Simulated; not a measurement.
# 3 SH2 + 6 CH4 in a periodic box: molecular dynamics, part 2 of 3

The plan is to see how the packed molecules move, order and perhaps react. The start is relaxed first. Runs: 300 steps of 0.75 fs under a Langevin thermostat at 400 K; 400 steps of 0.5 fs under a Langevin thermostat at 400 K. The molecules were packed at random to 0.591 g/cm³.

DFT LDA, plane waves, PAW, scalar-relativistic, no spin polarisation. The steps go on from the part before.

**3. Run 1**

300 steps of 0.75 fs under a Langevin thermostat at 400 K, from the relaxed start.

input.yaml reads:

```yaml
accuracy: low
crystal:
  lattice:
    - [8.232746, 0.0, 0.0]
    - [0.0, 8.232746, 0.0]
    - [0.0, 0.0, 8.232746]
  atoms:
    - { symbol: S, position: [0.93664809, 0.10679, 0.20679332] }
    - { symbol: H, position: [0.92849595, 0.19121072, 0.06550276] }
    - { symbol: H, position: [0.94230125, -0.03678428, 0.12383951] }
    - { symbol: S, position: [0.69578876, 0.58840013, 0.20610853] }
    - { symbol: H, position: [0.76695193, 0.45396894, 0.14497017] }
    - { symbol: H, position: [0.81023623, 0.68542916, 0.14042714] }
    - { symbol: S, position: [0.6752868, 0.4069778, 0.62131457] }
    - { symbol: H, position: [0.71906916, 0.33655318, 0.47997743] }
    - { symbol: H, position: [0.52781826, 0.33626674, 0.61890073] }
    - { symbol: C, position: [0.32309819, 0.04084362, 0.00665624] }
    - { symbol: H, position: [0.44214316, 0.07394107, 0.05563944] }
    - { symbol: H, position: [0.28065478, -0.0708834, 0.0651542] }
    - { symbol: H, position: [0.33227625, 0.0218331, -0.12471713] }
    - { symbol: H, position: [0.23589094, 0.1377546, 0.03228405] }
    - { symbol: C, position: [0.64541203, 0.90988553, 0.59379706] }
    - { symbol: H, position: [0.69772234, 1.03219748, 0.58986587] }
    - { symbol: H, position: [0.54147717, 0.9082956, 0.67677386] }
    - { symbol: H, position: [0.73632389, 0.8237233, 0.63726791] }
    - { symbol: H, position: [0.60652061, 0.87314536, 0.47203657] }
    - { symbol: C, position: [0.24152037, 0.61187722, 0.24937805] }
    - { symbol: H, position: [0.33054674, 0.51330219, 0.25390721] }
    - { symbol: H, position: [0.19774165, 0.63794211, 0.37220893] }
    - { symbol: H, position: [0.13922603, 0.5762773, 0.17212927] }
    - { symbol: H, position: [0.29979867, 0.72045638, 0.19926833] }
    - { symbol: C, position: [0.20643907, -0.00718068, 0.48156951] }
    - { symbol: H, position: [0.33708286, -0.03062282, 0.48686423] }
    - { symbol: H, position: [0.1843869, 0.09958692, 0.40634859] }
    - { symbol: H, position: [0.15908936, 0.01538967, 0.60366281] }
    - { symbol: H, position: [0.14286225, -0.11062325, 0.42744273] }
    - { symbol: C, position: [0.96769285, 0.71783664, 0.77482503] }
    - { symbol: H, position: [0.9547843, 0.83238732, 0.70864208] }
    - { symbol: H, position: [0.87631301, 0.71167337, 0.87165258] }
    - { symbol: H, position: [1.09024253, 0.70993233, 0.82601025] }
    - { symbol: H, position: [0.94712935, 0.61667635, 0.69085445] }
    - { symbol: C, position: [0.0621618, 0.29663837, 0.62969501] }
    - { symbol: H, position: [0.01062958, 0.41497885, 0.66022595] }
    - { symbol: H, position: [0.16742639, 0.2707981, 0.70705597] }
    - { symbol: H, position: [0.10076932, 0.29637532, 0.50273038] }
    - { symbol: H, position: [-0.02969163, 0.20184455, 0.646838] }
basis:
  ecutwfc: 420.0
kpoints:
  mp_grid: { grid: [1, 1, 1] }
hamiltonian:
  xc: lda
scf:
  occupations: { method: fermi_dirac, width: 0.05 }
  lower_state_search: "off"
md:
  timestep: 0.75
  n_steps: 300
  ensemble: nvt_langevin
  temperature: 400.0
  initial_velocities: maxwell_boltzmann
  seed: 167274
  friction: 0.02
```

Run with:

```bash
$ dft run input.yaml --threads 1 --pin off --max-ram 3072MiB --backend cpu --events-out ev --progress --plain --runs-dir out
```

The program printed, shortened:

```text
Warning: md: disabling space-group detection — thermal motion breaks the input geometry's symmetry, so no spatial operation reduces the k-mesh or symmetrises the density; time reversal is kept, so that k and −k are solved as one point where they differ and the mesh holds both, and exact [...]
Warning: RAYON_NUM_THREADS=1 ignored (pool sized by the plan → 1); use --threads N
[...]
Pseudopotentials: kind: paw
Pseudopotential: S, paw, valence charge 6, recommended cutoff 420 eV (normal), S.paw
Pseudopotential: H, paw, valence charge 1, recommended cutoff 420 eV (normal), H.paw
[...]
Basis set: ecut = 420 eV, 11019 PW (Γ)
Bands: 75, of which v1, the nominal top of the filled ones, is band 36 counted from 1 (35 counted from 0)
Symmetry: 1 space group operations
k-points: 1
[...]
SCF iter   1: F=—  HF=-4539.702936 eV  |F-HF|=—  |Δ(HF+E_count)|=         —  Δρ=7.84e-3  dr2=2.51e-1  ethr=1.77e-3  ⟨swp⟩=5.0  Hψ=335  notcnv=0  defer=28
[...]
md step     0: t =     0.00 fs  T =   389.7 K  F+E_penalty+E_count = -4539.62400880 eV  E_kin = 1.964752 eV  (8 SCF iters)
[...]
md step     3: t =     2.25 fs  T =   262.7 K  F+E_penalty+E_count = -4539.11189064 eV  E_kin = 1.324385 eV  (7 SCF iters)
md step     4: t =     3.00 fs  T =   248.4 K  F+E_penalty+E_count = -4538.95134554 eV  E_kin = 1.252219 eV  (7 SCF iters)
```

**4. The output, continued: dynamics from the start**

The log, continued, shortened:

```text
md step     5: t =     3.75 fs  T =   262.8 K  F+E_penalty+E_count = -4538.87304739 eV  E_kin = 1.324688 eV  (6 SCF iters)
[...]
md step    22: t =    16.50 fs  T =   354.1 K  F+E_penalty+E_count = -4538.97656909 eV  E_kin = 1.785280 eV  (6 SCF iters)
[...]
md step    39: t =    29.25 fs  T =   340.9 K  F+E_penalty+E_count = -4538.72404941 eV  E_kin = 1.718737 eV  (6 SCF iters)
[...]
  atom   3  H      0.05986616    -0.08801602    -0.40687019
  atom   4  S     -0.06283759     0.55429146    -0.30799415
  atom   5  H      0.10853368    -0.51599961    -0.16647193
  atom   6  H     -0.02340921    -0.09957919     0.42122447
  atom   7  S     -0.23326339    -0.30573101     0.34556877
  atom   8  H     -0.02415822     0.17390266    -0.31635175
[...]
--- MD trajectory: 300 steps, t = 0.0 → 225.0 fs ---
  final state: T = 418.4 K   F+E_penalty+E_count = -4539.04987780 eV   E_kin = 2.109305 eV
```

It took 8 min on 1 thread of Arm Neoverse V1, shared host; peak memory 0.47 GiB.

**5. What the atoms did**

One step in 16; energies are changes from step 0; msd is the mean square displacement from the start, the centre of mass held:

| time (fs) | T (K) | potential energy change (meV/atom) | msd H (Å²) | msd C (Å²) | msd S (Å²) |
| --- | --- | --- | --- | --- | --- |
| 0.0 | 390 | 0.0 | 0.000 | 0.000 | 0.000 |
| 12.0 | 354 | 11.2 | 0.047 | 0.006 | 0.002 |
| 24.0 | 339 | 23.4 | 0.160 | 0.019 | 0.010 |
| 36.0 | 339 | 26.2 | 0.343 | 0.043 | 0.023 |
| 48.0 | 367 | 29.1 | 0.570 | 0.075 | 0.038 |
| 60.0 | 348 | 25.6 | 0.811 | 0.129 | 0.048 |
| 72.0 | 355 | 21.6 | 1.036 | 0.164 | 0.052 |
| 84.0 | 367 | 17.4 | 1.197 | 0.217 | 0.062 |
| 96.0 | 322 | 19.8 | 1.348 | 0.228 | 0.075 |
| 108.0 | 352 | 19.0 | 1.446 | 0.259 | 0.094 |
| 120.0 | 373 | 16.2 | 1.628 | 0.285 | 0.115 |
| 132.0 | 320 | 13.6 | 1.731 | 0.362 | 0.124 |
| 144.0 | 398 | 17.6 | 1.858 | 0.431 | 0.127 |
| 156.0 | 433 | 17.3 | 1.980 | 0.445 | 0.115 |
| 168.0 | 420 | 20.3 | 2.041 | 0.427 | 0.102 |
| 180.0 | 386 | 22.8 | 2.137 | 0.399 | 0.101 |
| 192.0 | 432 | 15.2 | 2.260 | 0.355 | 0.106 |
| 204.0 | 388 | 15.1 | 2.407 | 0.349 | 0.109 |
| 216.0 | 400 | 10.5 | 2.590 | 0.380 | 0.114 |
| 225.0 | 418 | 14.7 | 2.747 | 0.409 | 0.119 |

time (fs), T (K) and a bar:
```
      0.0        390 ####################
      9.8        291 
     19.5        292 
     29.2        341 ##########
     39.0        401 ######################
     48.8        370 ################
     58.5        362 ##############
     68.2        382 ##################
     78.0        384 ###################
     87.8        349 ############
     97.5        389 ####################
    107.2        356 #############
    117.8        386 ###################
    127.5        336 #########
    137.2        365 ###############
    147.0        374 #################
    156.8        404 #######################
    166.5        403 ######################
    176.2        421 ##########################
    186.0        401 ######################
    195.8        406 #######################
    205.5        440 ##############################
    215.2        419 ##########################
    225.0        418 ##########################
```

Pair distribution over the second half of the run:

| r (Å) | g H–H | g H–C | g S–H |
| --- | --- | --- | --- |
| 0.68 | 0.00 | 0.00 | 0.00 |
| 0.84 | 0.00 | 0.00 | 0.00 |
| 1.00 | 0.00 | 12.10 | 0.00 |
| 1.16 | 0.00 | 18.55 | 0.07 |
| 1.32 | 0.00 | 0.04 | 7.54 |
| 1.48 | 0.02 | 0.00 | 2.42 |
| 1.64 | 1.37 | 0.00 | 0.00 |
| 1.80 | 5.06 | 0.00 | 0.00 |
| 1.96 | 1.65 | 0.00 | 0.00 |
| 2.12 | 0.53 | 0.00 | 0.00 |
| 2.28 | 0.60 | 0.03 | 0.06 |
| 2.44 | 0.75 | 0.34 | 0.36 |
| 2.60 | 0.81 | 0.59 | 0.60 |
| 2.76 | 0.73 | 1.00 | 0.58 |
| 2.92 | 0.88 | 1.05 | 0.71 |
| 3.08 | 0.86 | 1.24 | 0.60 |
| 3.24 | 0.99 | 1.39 | 0.91 |
| 3.40 | 1.03 | 1.14 | 1.17 |
| 3.56 | 1.09 | 0.94 | 1.19 |
| 3.72 | 1.01 | 1.01 | 1.10 |
| 3.88 | 1.11 | 1.08 | 1.06 |
| 4.04 | 1.17 | 1.08 | 0.90 |

First peaks of g(r) (not always the tallest), and, where a minimum follows, the mean number of second-named atoms round a first-named one up to the next minimum:

| pair | peak (Å) | height | minimum (Å) | neighbours |
| --- | --- | --- | --- | --- |
| H–H | 1.80 | 5.1 | 2.12 | 2.9 |
| H–C | 1.08 | 26.6 | 1.40 | 0.8 |
| S–H | 1.32 | 7.5 | 1.64 | 2.0 |

**6. Positions and forces**

Extended XYZ, with forces in eV/Å:

```xyz
39
Lattice="8.233 0.000 0.000 0.000 8.233 0.000 0.000 0.000 8.233" Properties=species:S:1:pos:R:3:forces:R:3 pbc="T T T" time_fs=112.5 T=403 dE=0.4523
S     7.328    0.722    1.855   -0.809    0.031    0.114
H     8.597    0.951    1.558    0.744    0.307   -0.480
H     7.808    0.120    2.949   -0.181   -0.302    0.483
S     5.695    4.767    1.900    0.197    0.083   -0.578
H     5.439    3.478    1.573    0.008   -0.055    0.057
H     5.269    5.188    0.662    0.152   -0.059    0.396
S     5.502    3.134    4.851   -0.361   -0.139    0.492
H     6.641    2.925    4.140   -0.221    0.345   -0.294
H     4.965    4.177    4.144    0.423   -0.273   -0.205
C     2.140    0.325   -0.312   -0.239    1.560   -0.225
H     3.165    0.624   -0.208    0.894    0.397   -0.019
H     2.140   -0.731   -0.179   -0.633   -1.057    0.675
H     1.830    0.541   -1.334   -0.077    0.080   -0.338
H     1.549    1.008    0.349    0.236   -0.948   -0.215
C     5.354    7.370    4.134    0.567    1.440   -1.220
H     5.201    7.416    2.992    0.463   -0.113    1.466
H     5.809    8.346    4.508   -0.751   -0.851   -0.472
H     6.036    6.586    4.445    0.224   -0.485   -0.208
H     4.380    7.199    4.566   -0.533    0.044    0.397
C     2.386    5.300    2.124   -2.485   -0.624   -0.743
H     2.331    4.629    1.219    0.357    0.632    0.758
H     1.939    4.784    2.959   -0.053   -1.044    0.632
H     1.587    6.065    2.059    0.696    0.440   -0.529
H     3.345    5.598    2.453    1.167    0.708   -0.091
C     1.847    0.086    4.170   -1.439   -2.071   -0.693
H     2.550    0.847    4.383    0.927    0.990    0.215
H     0.821    0.390    4.450    0.328    0.133   -0.017
H     2.047   -0.841    4.764    0.107    0.489   -0.329
H     1.826   -0.201    3.082    0.261    0.255    0.785
C     8.112    6.141    6.560   -0.596   -0.093    0.924
H     8.139    7.242    6.670   -0.302   -0.275   -0.175
H     7.246    5.755    5.975    0.381    0.378    0.081
H     7.999    5.712    7.599    0.319    0.240   -0.759
H     9.051    5.840    6.093    0.177   -0.285   -0.019
C     0.513    2.733    5.425    0.847   -0.876    1.679
H     0.025    3.448    6.105    0.340    0.328   -0.479
H     1.591    2.521    5.685   -0.949    0.207    0.110
H     0.505    2.927    4.383   -0.228    0.842   -1.314
H    -0.062    1.812    5.546    0.040   -0.380    0.142
39
Lattice="8.233 0.000 0.000 0.000 8.233 0.000 0.000 0.000 8.233" Properties=species:S:1:pos:R:3:forces:R:3 pbc="T T T" time_fs=225.0 T=418 dE=0.5741
S     7.442    0.952    1.607   -0.041    0.037    0.617
H     7.729   -0.326    1.983   -0.035    0.140   -0.091
H     7.048    1.259    2.893    0.060   -0.088   -0.407
S     5.941    4.510    1.838   -0.063    0.554   -0.308
H     6.264    3.333    1.285    0.108   -0.516   -0.167
H     6.069    5.122    0.612   -0.023   -0.100    0.421
S     5.364    3.110    5.219   -0.233   -0.306    0.346
H     6.090    3.642    4.217   -0.024    0.174   -0.316
H     4.174    3.180    4.561    0.283    0.106   -0.084
C     2.425    0.430   -0.114   -2.756   -1.688   -0.994
H     2.516    0.986   -1.053    0.021    0.185    0.020
H     2.703   -0.648   -0.316   -0.182    0.944    0.379
H     1.317    0.475    0.250    1.569   -0.173   -0.785
H     2.962    0.863    0.668    1.405    0.731    1.336
C     5.285    7.129    3.794    0.934   -0.563   -0.905
H     4.577    7.094    2.974   -0.314   -0.117   -0.531
H     5.107    8.098    4.278    0.490   -0.188    0.324
H     6.302    6.942    3.335   -0.660    0.685    0.482
H     5.116    6.223    4.376   -0.294    0.078    0.624
C     2.265    5.410    1.933   -1.181    1.494    0.986
H     1.147    5.325    1.747    1.212    0.404    0.078
H     2.861    4.960    1.154    0.382    0.061   -0.352
H     2.458    4.948    2.877    0.093   -1.475    0.792
H     2.607    6.420    2.347   -0.555   -0.503   -1.563
C     2.224   -0.245    4.305    0.942    0.370    0.531
H     2.697    0.174    5.247   -0.465   -0.380   -0.834
H     1.303    0.293    4.096   -0.620   -0.105    0.235
H     2.098   -1.349    4.427   -0.002    0.676   -0.251
H     2.868    0.033    3.443   -0.026   -0.464    0.381
C     7.779    6.234    6.513   -1.321   -1.466   -0.219
H     7.194    6.677    5.667    0.330   -0.572    0.359
H     7.671    5.108    6.603    0.062    0.791   -0.806
H     7.240    6.491    7.436    0.632    0.842    0.236
H     8.838    6.442    6.392    0.264    0.460    0.502
C     0.730    2.864    5.191   -0.097   -1.743    0.049
H     1.340    2.941    4.319    0.934    0.507   -0.804
H     0.085    3.710    5.262   -0.451    0.912    0.296
H     1.355    2.670    6.087   -0.450    0.083   -0.278
H     0.117    1.977    4.901    0.071    0.209    0.699
```

On run 1: Against a set 400 K the second half averages 390 K with a spread of 32 K (in equilibrium 39 atoms would scatter by about 52 K, over a far longer run). Over the second half H atoms stand 1.4 Å (root mean square) from where they began, and the farthest move is 2.6 Å.

(Continued in part 3 of 3.)
